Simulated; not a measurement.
# BCCD(T)/cc-pVDZ run of CH5GaO2 (SMILES [CH3][Ga]([OH])[OH])

Aim: the energy change on altering one bond length of CH5GaO2 at BCCD(T)/cc-pVDZ, from 2 runs. 

The calculation is run with an electronic-structure code.

80 further runs of the same task are left out: 3 that didn't finish, 77 set aside as unsound or not needed. Runs told in other sessions of the task aren't counted.

## Step 1: The system as given

The species is CH5GaO2 (9 atoms), meant as a singlet with charge 0. As SMILES, `[CH3][Ga]([OH])[OH]`. The shape is that of a PBE0-D4/def2-TZVP optimisation. This is one conformer, not always the lowest.

Bond lengths: C1–Ga2 1.941 Å, Ga2–O3 1.791 Å, Ga2–O4 1.791 Å, C1–H5 1.090 Å, C1–H6 1.091 Å, C1–H7 1.091 Å, O3–H8 0.959 Å, O4–H9 0.959 Å. Some angles: C1–Ga2–O3 121.3°, C1–Ga2–O4 121.2°, O3–Ga2–O4 117.5°, Ga2–C1–H5 110.5°, Ga2–C1–H6 109.9°, Ga2–C1–H7 110.2°, Ga2–O3–H8 115.4°, Ga2–O4–H9 115.3°, H5–C1–H6 108.9°, H5–C1–H7 109.4°.

## Step 2: A single-point energy at BCCD(T)/cc-pVDZ

in.yaml

```yaml
basis:
  gaussian:
    orbitals: cc-pVDZ
crystal:
  periodic: [false, false, false]
  atoms:
    - {symbol: C, position_ang: [0.139500, 0.740600, -1.385600]}
    - {symbol: Ga, position_ang: [-0.022300, -0.180400, 0.314900]}
    - {symbol: O, position_ang: [0.237900, -1.947500, 0.443200]}
    - {symbol: O, position_ang: [-0.435700, 0.706800, 1.814800]}
    - {symbol: H, position_ang: [0.259800, 0.024500, -2.197900]}
    - {symbol: H, position_ang: [1.005300, 1.404900, -1.368100]}
    - {symbol: H, position_ang: [-0.746600, 1.349900, -1.568800]}
    - {symbol: H, position_ang: [0.141200, -2.314500, 1.323600]}
    - {symbol: H, position_ang: [-0.490700, 0.169600, 2.607000]}
correlation:
  method: bccd_t
  frozen_orbitals: {C: 1, Ga: 9, H: 0, O: 1}
accuracy: high
scf:
  omitted_lower_state_checks: [cluster_reference, increment]
```

Command:

```sh
$ dft run in.yaml --threads 1 --pin off --max-ram 3480MiB --events-out events.jsonl --progress --plain --runs-dir runs
```

The program printed:

```text
Warning: RAYON_NUM_THREADS=1 ignored (pool sized by the plan → 1); use --threads N
Functional definition: HF
  name "HF"
  exchange = exact_x
  correlation = 0
these checks for a lower state are left out or cut short: cluster_reference, increment
2140 factors; integrals over basis functions are off by at most 4.7e-9 eV
mean field evaluation 1: about -57514.3376 eV, gradient 5.0e1 eV
mean field evaluation 2: about -57514.4048 eV, gradient 5.0e1 eV
mean field evaluation 4: about -57519.2187 eV, gradient 2.9e0 eV
mean field evaluation 8: about -57519.2590 eV, gradient 1.8e-1 eV
mean field -57519.25920277 eV, -2113.7937877478 hartree, gradient 3.0e-8 eV, S^2 0.000000; 0 other end points of the search recorded, 0 dependent functions left out
12 core orbitals not correlated: weight in the atoms' cores, before any rotation towards them, 1.000 or more for the frozen orbitals, at most 0.000 for the correlated occupied ones
reference -57519.25920277 eV, -2113.7937877478 hartree; 17, 17 occupied and 65, 65 virtual orbitals, 2140 factors
second order -16.70299796 eV of doubles, -0.00000000 eV of singles
cycle   1  -16.95909434 eV  change   -2.6e-1 eV  update   1.0e-1
cycle   2  -17.34157471 eV  change   -3.8e-1 eV  update   3.2e-2
cycle   3  -17.45647056 eV  change   -1.1e-1 eV  update   1.9e-2
cycle   4  -17.44940848 eV  change    7.1e-3 eV  update   5.1e-3
cycle   5  -17.44431868 eV  change    5.1e-3 eV  update   2.0e-3
cycle   6  -17.44407277 eV  change    2.5e-4 eV  update   5.9e-4
cycle   7  -17.44376040 eV  change    3.1e-4 eV  update   1.6e-4
cycle   8  -17.44366388 eV  change    9.7e-5 eV  update   4.7e-5
cycle   9  -17.44365947 eV  change    4.4e-6 eV  update   1.6e-5
cycle  10  -17.44366015 eV  change   -6.7e-7 eV  update   5.6e-6
cycle  11  -17.44365901 eV  change    1.1e-6 eV  update   2.0e-6
cycle  12  -17.44366191 eV  change   -2.9e-6 eV  update   7.8e-7
cycle  13  -17.44366210 eV  change   -1.9e-7 eV  update   2.7e-7
cycle  14  -17.44366256 eV  change   -4.6e-7 eV  update   1.1e-7
cycle  15  -17.44366259 eV  change   -3.4e-8 eV  update   4.5e-8
cycle  16  -17.44366257 eV  change    2.2e-8 eV  update   2.8e-8
cycle  17  -17.44366277 eV  change   -2.0e-7 eV  update   1.2e-7
cycle  18  -17.44366280 eV  change   -2.7e-8 eV  update   2.5e-8
cycle  19  -17.44366280 eV  change   -1.8e-9 eV  update   6.8e-9
cycle  20  -17.44366280 eV  change  -8.7e-10 eV  update   2.5e-9
perturbative correction -0.48642067 eV, -0.0178756300 hartree
Total energy: -57537.18928625 eV, -2114.4527061620 hartree
Checks for a lower state left out: cluster_reference, increment
```

Wall time 48 s (1 thread of Arm Neoverse V2, shared host); peak memory 0.83 GiB.

## Step 3: The distorted shape

in.yaml

```yaml
crystal:
  periodic: [false, false, false]
  atoms:
    - {symbol: C, position_ang: [0.121452, 0.848032, -1.263735]}
    - {symbol: Ga, position_ang: [-0.040348, -0.072968, 0.436765]}
    - {symbol: O, position_ang: [0.219852, -1.840068, 0.565065]}
    - {symbol: O, position_ang: [-0.453748, 0.814232, 1.936665]}
    - {symbol: H, position_ang: [0.259800, 0.024500, -2.197900]}
    - {symbol: H, position_ang: [0.987252, 1.512332, -1.246235]}
    - {symbol: H, position_ang: [-0.764648, 1.457332, -1.446935]}
    - {symbol: H, position_ang: [0.123152, -2.207068, 1.445465]}
    - {symbol: H, position_ang: [-0.508748, 0.277032, 2.728865]}
basis:
  gaussian:
    orbitals: cc-pVDZ
accuracy: high
correlation:
  method: bccd_t
  frozen_orbitals: {C: 1, Ga: 9, H: 0, O: 1}
scf:
  omitted_lower_state_checks: [cluster_reference, increment]
```

Command:

```sh
$ dft run in.yaml --threads 1 --pin off --max-ram 3480MiB --events-out events.jsonl --progress --plain --runs-dir runs
```

The program printed:

```text
Warning: RAYON_NUM_THREADS=1 ignored (pool sized by the plan → 1); use --threads N
[... 4 set-up lines as earlier in the session ...]
these checks for a lower state are left out or cut short: cluster_reference, increment
2148 factors; integrals over basis functions are off by at most 4.6e-9 eV
mean field evaluation 1: about -57513.9930 eV, gradient 5.0e1 eV
mean field evaluation 2: about -57514.0576 eV, gradient 5.0e1 eV
mean field evaluation 4: about -57518.8586 eV, gradient 2.8e0 eV
mean field evaluation 8: about -57518.9001 eV, gradient 2.0e-1 eV
mean field -57518.90034275 eV, -2113.7805998851 hartree, gradient 3.4e-8 eV, S^2 0.000000; 0 other end points of the search recorded, 0 dependent functions left out
12 core orbitals not correlated: weight in the atoms' cores, before any rotation towards them, 1.000 or more for the frozen orbitals, at most 0.000 for the correlated occupied ones
reference -57518.90034275 eV, -2113.7805998851 hartree; 17, 17 occupied and 65, 65 virtual orbitals, 2148 factors
second order -16.75714152 eV of doubles, -0.00000000 eV of singles
cycle   1  -17.01410558 eV  change   -2.6e-1 eV  update   1.0e-1
cycle   2  -17.40639615 eV  change   -3.9e-1 eV  update   3.3e-2
cycle   3  -17.52683290 eV  change   -1.2e-1 eV  update   2.0e-2
cycle   4  -17.52013176 eV  change    6.7e-3 eV  update   5.1e-3
cycle   5  -17.51525272 eV  change    4.9e-3 eV  update   2.0e-3
cycle   6  -17.51502660 eV  change    2.3e-4 eV  update   6.0e-4
cycle   7  -17.51470138 eV  change    3.3e-4 eV  update   1.6e-4
cycle   8  -17.51459736 eV  change    1.0e-4 eV  update   5.0e-5
cycle   9  -17.51458973 eV  change    7.6e-6 eV  update   1.7e-5
cycle  10  -17.51459013 eV  change   -4.0e-7 eV  update   6.0e-6
cycle  11  -17.51458847 eV  change    1.7e-6 eV  update   2.2e-6
cycle  12  -17.51459142 eV  change   -2.9e-6 eV  update   8.5e-7
cycle  13  -17.51459160 eV  change   -1.8e-7 eV  update   3.1e-7
cycle  14  -17.51459213 eV  change   -5.3e-7 eV  update   1.3e-7
cycle  15  -17.51459216 eV  change   -2.9e-8 eV  update   5.4e-8
cycle  16  -17.51459216 eV  change  -4.2e-10 eV  update   2.9e-8
cycle  17  -17.51459196 eV  change    2.0e-7 eV  update   1.2e-7
cycle  18  -17.51459197 eV  change   -1.7e-8 eV  update   2.6e-8
cycle  19  -17.51459197 eV  change    2.0e-9 eV  update   7.5e-9
cycle  20  -17.51459197 eV  change   6.9e-10 eV  update   2.9e-9
perturbative correction -0.49577437 eV, -0.0182193720 hartree
Total energy: -57536.91070909 eV, -2114.4424686402 hartree
Checks for a lower state left out: cluster_reference, increment
```

Wall time 50 s (1 thread of Arm Neoverse V2, shared host); peak memory 0.83 GiB.

## Step 4: Summary of results

Level: BCCD(T)/cc-pVDZ, 12 core orbitals frozen.

| quantity | value |
| --- | --- |
| first shape: total energy | -2114.45271 Eh |
| first shape: correlation energy (12 core orbitals frozen) | -658.9 mEh |
| first shape: (T) correction | -17.88 mEh |
| distorted shape: total energy | -2114.44247 Eh |
| distorted shape: correlation energy (12 core orbitals frozen) | -661.9 mEh |
| distorted shape: (T) correction | -18.22 mEh |
| energy change with the C1–H5 bond stretched from 1.090 to 1.253 Å | 0.279 eV |

With the C1–H5 bond stretched from 1.090 to 1.253 Å the energy rises by 0.28 eV (6.4 kcal/mol). The first shape isn't relaxed at this level, so the change isn't measured from a minimum. The triples (first shape) make up 2.7 % of the correlation energy. The triples (distorted shape) make up 2.8 % of the correlation energy.
